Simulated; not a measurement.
**N₂ on a two-dimensional sheet of SiGe of the honeycomb type: a line through an energy map**

How does the energy of N₂ on a two-dimensional sheet of SiGe of the honeycomb type (8 atoms of substrate and one adsorbate in a 2 × 2 cell) vary with height of the N2 axis above the plane of Si1, at distance N9-N10 = 1.269 Å?

Computed with an electronic-structure code (DFT PBE+D3(BJ), scalar-relativistic, plane waves, PAW, unless a step's input says otherwise).

16 further runs of the same task are left out: 16 set aside as unsound or not needed. Runs told in other sessions of the task aren't counted.

### Step 1. The structure to begin with

It takes space group Cm (No. 8, monoclinic). Conventional cell: a = 13.582 Å, b = 7.841 Å, c = 18.588 Å, α = 90.00°, β = 90.00°, γ = 90.00°. Si (site symmetry 1) is surrounded by 1 N at 1.92 Å and 3 Ge at 2.34 Å. Si (site symmetry m) is surrounded by 3 Ge at 2.34 Å. Around Ge (site symmetry m) lie 3 Si at 2.34 Å. Around Ge (site symmetry 1) lie 1 N at 2.23 Å and 3 Si at 2.34 Å. N (site symmetry 1) has 1 N at 1.27 Å and 1 Si at 1.92 Å in its first shell of neighbours.

As a file:

```
Si Ge N
1.0
     7.84130    0.00000    0.00000
    -3.92065    6.79077    0.00000
     0.00000    0.00000   18.58801
Si Ge N
4 4 2
Direct
  0.16667 0.33333 0.24683
  0.16667 0.83333 0.24683
  0.66667 0.33333 0.24683
  0.66667 0.83333 0.24683
  0.33333 0.16667 0.21519
  0.33333 0.66667 0.21519
  0.83333 0.16667 0.21519
  0.83333 0.66667 0.21519
  0.41908 0.50000 0.28986
  0.58092 0.50000 0.28986
```

This is the geometry of the first run shown, built on a cell relaxed beforehand with the same method.

### Step 2. Plan of the line

Atoms count from 1 in the order of the input.

N2 lies flat over one site of a rigid substrate while its bond length and height are varied.

- distance N9-N10: 8 values from 1.000 to 3.000 Å
- height of the N2 axis above the plane of Si1: 8 values from 0.80 to 3.60 Å

Nothing else is relaxed. Points are written as (first, second).

### Step 3. The run at (1.269 Å, 0.80 Å)

A dipole layer in the vacuum cancels the field that periodic copies would set up if the slab's two faces differ.

Input file input.yaml:

```yaml
crystal:
  lattice:
    - [7.8413034533, -1.0e-10, 0.0]
    - [-3.9206517266, 6.7907679894, 0.0]
    - [0.0, 0.0, 18.5880094219]
  atoms:
    - { symbol: Si, position: [0.1666666667, 0.3333333333, 0.246826291] }
    - { symbol: Si, position: [0.1666666667, 0.8333333333, 0.246826291] }
    - { symbol: Si, position: [0.6666666667, 0.3333333333, 0.246826291] }
    - { symbol: Si, position: [0.6666666667, 0.8333333333, 0.246826291] }
    - { symbol: Ge, position: [0.3333333333, 0.1666666667, 0.2151924883] }
    - { symbol: Ge, position: [0.3333333333, 0.6666666667, 0.2151924883] }
    - { symbol: Ge, position: [0.8333333333, 0.1666666667, 0.2151924883] }
    - { symbol: Ge, position: [0.8333333333, 0.6666666667, 0.2151924883] }
    - { symbol: "N", position: [0.4190823307, 0.5, 0.2898647886] }
    - { symbol: "N", position: [0.5809176693, 0.5, 0.2898647886] }
basis:
  ecutwfc: 420
kpoints:
  mp_grid: { grid: [6, 6, 1] }
hamiltonian:
  xc: pbe
  pseudopotentials: { kind: paw, paw: { folder: soft_1 } }
  dispersion: d3bj
scf:
  occupations: { method: gaussian, width: 0.1 }
output:
  forces: true
  eigenvalues: true
efield:
  axis: 3
  dipole_correction: true
  ramp_width: 0.04
```

Started as:

```
$ dft run input.yaml --threads 1 --pin off --max-ram 3072MiB --backend cpu --events-out ev --progress --plain --runs-dir out
```

The log of the run, cut to the lines that bear on the results:

```text
Warning: RAYON_NUM_THREADS=1 ignored (pool sized by the plan → 1); use --threads N
[...]
Pseudopotentials: kind: paw
Pseudopotential: Si, paw, valence charge 4, recommended cutoff 420 eV (normal), <dir>
Pseudopotential: Ge, paw, valence charge 14, recommended cutoff 420 eV (normal), <dir>
Pseudopotential: N, paw, valence charge 5, recommended cutoff 420 eV (normal), <dir>
Functional definition: PBE
[...]
Crystal: 10 atoms, lattice volume = 989.783 Å³
Basis set: ecut = 420 eV, 19293 PW (Γ), exchange–correlation on 108×108×250 points (8 copies of the dense FFT grid, shifted against one another)
Bands: 51, of which v1, the nominal top of the filled ones, is band 41 counted from 1 (40 counted from 0)
Symmetry: 2 space group operations
[...]
Fermi energy:    -2.265378 eV
Dipole field:    D = -0.005858 V/Å  (p = -0.032045 e·Å, saw-weighted, corrected)
Work function:   Φ+ = 4.5818 eV   Φ− = 4.4729 eV
Levels:          The Fermi level and band energies are counted from a zero that moves with the ramp; work functions are not
[...]
--- Forces (eV/Å), atoms counted from 1 ---
  atom   1  Si     0.92990159    -0.27361898     0.29038208
  atom   2  Si     0.00000000     0.47389253     0.10432055
  atom   3  Si    -0.92990159    -0.27361898     0.29038208
  atom   4  Si     0.00000000     1.16783441    -0.24478119
  atom   5  Ge    -0.00000000    -1.96622523    -1.12942615
  atom   6  Ge    -0.45668318     0.97167047    -0.99346449
  atom   7  Ge    -0.00000000    -0.36608769    -0.55415089
  atom   8  Ge     0.45668318     0.97167047    -0.99346449
[...]
--- Band table (eV; the first three rows and the last of 13) ---
[...]
```

Wall time 55 s (1 thread of Arm Neoverse V2, shared host); peak memory 1 GiB.

This gives work function 4.58 eV (top face), 4.47 eV (bottom face); dipole along +c -0.032 e·Å per cell.

### Step 4. Grid point (1.269 Å, 1.12 Å)

Edit input.yaml of step 3 so:

```diff
@@ -14,4 +14,4 @@
     - { symbol: Ge, position: [0.8333333333, 0.6666666667, 0.2151924883] }
-    - { symbol: "N", position: [0.4190823307, 0.5, 0.2898647886] }
-    - { symbol: "N", position: [0.5809176693, 0.5, 0.2898647886] }
+    - { symbol: "N", position: [0.4190823307, 0.5, 0.3070801877] }
+    - { symbol: "N", position: [0.5809176693, 0.5, 0.3070801877] }
 basis:
```

Started as:

```
$ dft run input.yaml --threads 1 --pin off --max-ram 3072MiB --backend cpu --events-out ev --progress --plain --runs-dir out
```

The log of the run, cut to the lines that bear on the results:

```text
[...]
SCF converged after 12 iterations
Free energy (F): -20484.094167 eV
[...]
E sigma→0 (E₀):  -20484.071035 eV
Entropy (-TS):   -0.046262 eV (-4.626 meV/atom)
Fermi energy:    -2.523157 eV
Dipole field:    D = -0.010367 V/Å  (p = -0.056708 e·Å, saw-weighted, corrected)
Work function:   Φ+ = 4.8971 eV   Φ− = 4.7044 eV
[...]
  atom   2  Si     0.00000000     0.32875474    -0.14629592
  atom   3  Si    -0.68137227    -0.10824165     0.34218841
  atom   4  Si     0.00000000     0.88455841    -0.14407303
  atom   5  Ge    -0.00000000    -1.20654349    -0.97079949
  atom   6  Ge    -0.50468882     0.67182280    -0.97030410
  atom   7  Ge    -0.00000000    -0.28798011    -0.36008703
  atom   8  Ge     0.50468882     0.67182280    -0.97030410
[...]
--- Band table (eV; the first three rows and the last of 13) ---
[...]
```

It took 54 s on 1 thread of Arm Neoverse V2, shared host; peak memory 1 GiB.

Read from this run: work function 4.90 eV (top face), 4.70 eV (bottom face); dipole along +c -0.057 e·Å per cell.

### Step 5. Point (1.269 Å, 1.44 Å)

Edit input.yaml of step 4 so:

```diff
@@ -14,4 +14,4 @@
     - { symbol: Ge, position: [0.8333333333, 0.6666666667, 0.2151924883] }
-    - { symbol: "N", position: [0.4190823307, 0.5, 0.3070801877] }
-    - { symbol: "N", position: [0.5809176693, 0.5, 0.3070801877] }
+    - { symbol: "N", position: [0.4190823307, 0.5, 0.3242955867] }
+    - { symbol: "N", position: [0.5809176693, 0.5, 0.3242955867] }
 basis:
```

Started as:

```
$ dft run input.yaml --threads 1 --pin off --max-ram 3072MiB --backend cpu --events-out ev --progress --plain --runs-dir out
```

The log of the run:

```text
Warning: RAYON_NUM_THREADS=1 ignored (pool sized by the plan → 1); use --threads N
Engine: dft, aarch64-unknown-linux-gnu
[... 5 set-up lines as earlier in the session ...]
  parameter kappa = 0.804
  parameter beta = 0.06672455060314922
  exchange = pbe_x(kappa = kappa, mu = beta*pi^2/3)
  correlation = pbe_c(beta = beta)
Crystal: 10 atoms, lattice volume = 989.783 Å³
Basis set: ecut = 420 eV, 19293 PW (Γ), exchange–correlation on 108×108×250 points (8 copies of the dense FFT grid, shifted against one another)
Bands: 51, of which v1, the nominal top of the filled ones, is band 41 counted from 1 (40 counted from 0)
[... 1 set-up line as earlier in the session ...]
Space group: Cm (ITA 8), of the structure as read, at distance tolerance 1.0e-4 Å
k-points: 13 of 36 (time reversal used)
Non-local potential: Si, projectors of the file, l = 0: 2, l = 1: 2, l = 2: 1
Non-local potential: Ge, projectors of the file, l = 0: 2, l = 1: 2, l = 2: 3, l = 3: 1
Non-local potential: N, projectors of the file, l = 0: 2, l = 1: 2, l = 2: 1
PAW form: soft (Blöchl's): semilocal exchange-correlation on the pseudo side does not see the compensation charge
PAW one-centre angular grid: Si, 110 points (default); XC on 64 Gauss nodes
PAW one-centre angular grid: Ge, 590 points (default); XC on 64 Gauss nodes
PAW one-centre angular grid: N, 110 points (default); XC on 64 Gauss nodes
Initial density: superposition of atomic densities (neutral atoms: chi_scale 0, normalization atom)
Initial wavefunctions: pseudopotential atomic-orbital guess
Functional: x = pbe(κ = 0.804, μ = 0.2195149727645171), c = pbe(β = 0.06672455060314922)
SCF iter   1: F=—  HF=-20486.522469 eV  |F-HF|=—  |Δ(HF+E_count)|=         —  Δρ=2.50e-2  dr2=8.31e0  ethr=3.10e-3  p=-0.000 e·Å  D=-3.41e-7 V/Å  ΔV_dip=0.00 eV  dr2_dipole=2.23e-1  V_vac-E_F(+/−)=6.30/6.30 eV  ⟨swp⟩=12.6  Hψ=3494  notcnv=0
efield: sawtooth ramp at fractional position 0.7497 (placed from the atoms, in the widest stretch of the axis that holds none; the zero of the levels goes with the place), width 0.0400; the density the first Hamiltonian is built on has a dipole p = -0.000 e·Å; the dipole correction subtracts the counter field D = -3.41e-7 V/Å, which shifts the + side's vacuum level by +0.00 eV against the − side's; the planar-averaged density in the ramp window peaks in size at 3.7e-7 e/Å³
preconditioner: auto → LDOS  [metal: Δε(μ)=0.023 eV  Ē_g=7.665 eV  σ=0.100 eV  W_gap=0.13  n_scr=94 (ndim 8)  ℏωp=7.5 eV  f_vac=0.704  D(μ)=7.11/eV (n_scr^D=24)  β→1.0]
SCF iter   2: F=—  HF=-20484.967913 eV  |F-HF|=—  |Δ(HF+E_count)|=    1.55e0  Δρ=1.19e-2  dr2=8.01e-1  ethr=3.10e-3  p=-0.007 e·Å  D=-1.31e-3 V/Å  ΔV_dip=0.02 eV  dr2_dipole=2.01e-3  V_vac-E_F(+/−)=5.08/5.05 eV  ⟨swp⟩=3.3  Hψ=1237  notcnv=0  defer=30
SCF iter   3: F=—  HF=-20485.040441 eV  |F-HF|=—  |Δ(HF+E_count)|=   7.25e-2  Δρ=4.33e-3  dr2=3.22e-1  ethr=9.77e-4  p=-0.026 e·Å  D=-4.79e-3 V/Å  ΔV_dip=0.09 eV  dr2_dipole=1.07e-2  V_vac-E_F(+/−)=5.11/5.02 eV  ⟨swp⟩=3.0  Hψ=1180  notcnv=0  defer=31
SCF iter   4: F=—  HF=-20485.018364 eV  |F-HF|=—  |Δ(HF+E_count)|=   2.21e-2  Δρ=1.82e-3  dr2=5.05e-2  ethr=3.93e-4  p=-0.042 e·Å  D=-7.74e-3 V/Å  ΔV_dip=0.14 eV  dr2_dipole=8.75e-4  V_vac-E_F(+/−)=5.07/4.93 eV  ⟨swp⟩=2.7  Hψ=1038  notcnv=0  defer=32
SCF iter   5: F=—  HF=-20485.012568 eV  |F-HF|=—  |Δ(HF+E_count)|=   5.80e-3  Δρ=8.17e-4  dr2=1.49e-2  ethr=6.16e-5  p=-0.038 e·Å  D=-6.96e-3 V/Å  ΔV_dip=0.13 eV  dr2_dipole=7.34e-4  V_vac-E_F(+/−)=5.02/4.89 eV  ⟨swp⟩=2.1  Hψ=846  notcnv=0  defer=32
SCF iter   6: F=—  HF=-20485.012121 eV  |F-HF|=—  |Δ(HF+E_count)|=   4.47e-4  Δρ=3.13e-4  dr2=1.44e-3  ethr=1.81e-5  p=-0.041 e·Å  D=-7.52e-3 V/Å  ΔV_dip=0.14 eV  dr2_dipole=6.04e-5  V_vac-E_F(+/−)=4.99/4.85 eV  ⟨swp⟩=2.5  Hψ=962  notcnv=0  defer=32
SCF iter   7: F=—  HF=-20485.012261 eV  |F-HF|=—  |Δ(HF+E_count)|=   1.40e-4  Δρ=8.88e-5  dr2=1.38e-4  ethr=1.76e-6  p=-0.042 e·Å  D=-7.69e-3 V/Å  ΔV_dip=0.14 eV  dr2_dipole=2.06e-6  V_vac-E_F(+/−)=4.99/4.85 eV  ⟨swp⟩=2.2  Hψ=824  notcnv=0  defer=32
SCF iter   8: F=—  HF=-20485.012294 eV  |F-HF|=—  |Δ(HF+E_count)|=   3.25e-5  Δρ=2.60e-5  dr2=1.52e-5  ethr=1.69e-7  p=-0.042 e·Å  D=-7.65e-3 V/Å  ΔV_dip=0.14 eV  dr2_dipole=6.49e-7  V_vac-E_F(+/−)=4.99/4.85 eV  ⟨swp⟩=2.2  Hψ=999  notcnv=0  defer=32
SCF iter   9: F=—  HF=-20485.012384 eV  |F-HF|=—  |Δ(HF+E_count)|=   9.06e-5  Δρ=9.59e-6  dr2=1.86e-6  ethr=1.86e-8  p=-0.042 e·Å  D=-7.68e-3 V/Å  ΔV_dip=0.14 eV  dr2_dipole=2.24e-11  V_vac-E_F(+/−)=4.99/4.85 eV  ⟨swp⟩=2.0  Hψ=1076  notcnv=0  defer=32
SCF iter  10: F=—  HF=-20485.012388 eV  |F-HF|=—  |Δ(HF+E_count)|=   3.73e-6  Δρ=3.45e-6  dr2=2.15e-7  ethr=2.27e-9  p=-0.042 e·Å  D=-7.68e-3 V/Å  ΔV_dip=0.14 eV  dr2_dipole=1.44e-11  V_vac-E_F(+/−)=4.99/4.85 eV  ⟨swp⟩=2.6  Hψ=1117  notcnv=0  defer=32
SCF iter  11: F=-20485.012389 eV  HF=-20485.012389 eV  |F-HF|=2.62e-7  |Δ(HF+E_count)|=   7.30e-7  Δρ=1.26e-6  dr2=2.43e-8  ethr=1.22e-10  p=-0.042 e·Å  D=-7.67e-3 V/Å  ΔV_dip=0.14 eV  dr2_dipole=3.38e-10  V_vac-E_F(+/−)=4.99/4.85 eV  ⟨swp⟩=17.8  Hψ=3557  notcnv=0
SCF 1 converged in 11 iterations: F = -20485.012389 eV  dr2 = 2.43e-8
SCF converged after 11 iterations
Free energy (F): -20485.012389 eV
Harris-Foulkes:  -20485.012389 eV  (|F-HF|=2.62e-7)
Internal energy: -20484.994034 eV  (E = F + TS)
E sigma→0 (E₀):  -20485.003211 eV
Entropy (-TS):   -0.018355 eV (-1.836 meV/atom)
Fermi energy:    -2.631053 eV
Dipole field:    D = -0.007684 V/Å  (p = -0.042033 e·Å, saw-weighted, corrected)
Work function:   Φ+ = 4.9923 eV   Φ− = 4.8494 eV
Levels:          The Fermi level and band energies are counted from a zero that moves with the ramp; work functions are not
--- Per-component energies (eV) ---
  E_band       = -1424.566588
  E_kinetic    = 771.585145
  E_local      = -36123.761244  (includes V_loc(G=0)·N_el)
  E_nonlocal   = 1031.108388
  E_hartree    = 17343.412212
  E_xc         = -622.522967
  E_vxc        = -589.260914  (∫ρ·V_xc dr)
  E_paw        = -10347.428185  (= ΣΔE_a)
  E_vpaw       = -1200.658170  (= ΣTr[D̂ρ^β])
  E_aug_tail   = 0.001867  (compensation charges beyond the density's cutoff)
  E_efield     = 0.000161  (sawtooth field / dipole correction)
  E_vefield    = -0.410487  (∫n·V_field dr)
  E_ewald      = 7464.147280
  E_disp       = -1.536693  (pairwise vdW)
  E_smearing   = -0.018355  (= −TS)
  E_closure    = -0.000000  (closes the sum)
  Σ components = -20485.012389   (vs F -20485.012389, Δ=0.00e0)
--- Forces (eV/Å), atoms counted from 1 ---
  atom   1  Si     0.18620982    -0.14341829    -0.02961748
  atom   2  Si     0.00000000     0.33838064    -0.25524739
  atom   3  Si    -0.18620982    -0.14341829    -0.02961748
  atom   4  Si     0.00000000     0.75471912    -0.10706649
  atom   5  Ge    -0.00000000    -0.72132838    -0.68659800
  atom   6  Ge    -0.35347132     0.28532854    -0.70733661
  atom   7  Ge    -0.00000000    -0.18705749    -0.32259724
  atom   8  Ge     0.35347132     0.28532854    -0.70733661
  atom   9  N      7.50919302    -0.23426218     1.42271408
  atom  10  N     -7.50919302    -0.23426218     1.42271408
  max |Σ_I F_I| component: 1.09e-5 eV/Å
--- Band table (eV; the first three rows and the last of 13) ---
  k-point 0: bands = ["-26.8852", "-26.8810", "-26.8638", "-26.8604", "-26.8521", "-26.8512", "-26.8114", "-26.8069", "-26.8040", "-26.8025", "-26.7999", "-26.7921", "-26.7780", "-26.7408", "-26.7400", "-26.6562", "-26.6417", "-26.6390", "-26.6195", "-26.6059", "-23.2156", "-13.8602", "-13.6253", "-11.8354", "-11.6089", "-10.9092", "-10.4952", "-9.7742", "-9.5991", "-8.2253", "-7.8554", "-7.5470", "-4.9687", "-4.8341", "-4.7774", "-4.6072", "-3.6433", "-3.4291", "-3.1906", "-3.1821", "-2.8653", "-2.5637", "-1.7135", "-1.2814", "-1.1872", "-1.1864", "-0.9652", "-0.9615", "-0.1410", "0.2300", "0.7066"]
  k-point 1: bands = ["-26.8851", "-26.8810", "-26.8638", "-26.8604", "-26.8521", "-26.8512", "-26.8111", "-26.8069", "-26.8043", "-26.8024", "-26.7998", "-26.7921", "-26.7780", "-26.7409", "-26.7401", "-26.6562", "-26.6417", "-26.6390", "-26.6195", "-26.6059", "-23.2156", "-13.7868", "-13.6303", "-12.1515", "-11.6571", "-10.9365", "-10.2226", "-9.5511", "-9.4916", "-8.2574", "-7.8142", "-7.5182", "-5.1727", "-5.1119", "-4.7855", "-4.7430", "-3.9048", "-3.7038", "-3.4980", "-3.1747", "-2.8797", "-2.5757", "-1.5639", "-1.0727", "-0.9865", "-0.7151", "-0.6670", "-0.5551", "0.0365", "0.3574", "0.8164"]
  k-point 2: bands = ["-26.8851", "-26.8810", "-26.8638", "-26.8604", "-26.8521", "-26.8512", "-26.8105", "-26.8067", "-26.8049", "-26.8023", "-26.7996", "-26.7922", "-26.7780", "-26.7411", "-26.7402", "-26.6562", "-26.6418", "-26.6390", "-26.6196", "-26.6059", "-23.2156", "-13.6401", "-13.5708", "-12.6911", "-11.7253", "-10.9833", "-9.8453", "-9.2636", "-9.1581", "-8.1949", "-7.7637", "-7.3465", "-5.7555", "-5.7034", "-5.2501", "-4.5653", "-4.4206", "-3.9609", "-3.6755", "-3.1834", "-3.0080", "-2.5416", "-1.2451", "-0.8249", "-0.8036", "-0.2629", "-0.1336", "-0.1224", "0.5161", "1.1138", "1.2939"]
  k-point 12: bands = ["-26.8830", "-26.8829", "-26.8622", "-26.8620", "-26.8519", "-26.8515", "-26.8104", "-26.8050", "-26.8037", "-26.8028", "-26.8022", "-26.7922", "-26.7780", "-26.7410", "-26.7399", "-26.6564", "-26.6417", "-26.6390", "-26.6195", "-26.6060", "-23.2155", "-13.8550", "-13.2088", "-12.5692", "-12.0777", "-11.3398", "-9.9280", "-8.6584", "-8.4187", "-8.0788", "-7.8421", "-7.4327", "-6.5175", "-6.0692", "-5.2170", "-4.6716", "-4.4045", "-4.2417", "-4.0972", "-3.1608", "-2.7107", "-2.0517", "-1.5693", "-1.1556", "-0.5310", "-0.0969", "0.3724", "0.5374", "0.7847", "1.4235", "1.7295"]
```

Run time: 50 s. Hardware: 1 thread of Arm Neoverse V2, shared host; peak memory 1 GiB.

Read from this run: work function 4.99 eV (top face), 4.85 eV (bottom face); gap on the mesh 0.08 eV, too small against the smearing to count; dipole along +c -0.042 e·Å per cell.

(Continued in part 2 of 4.)
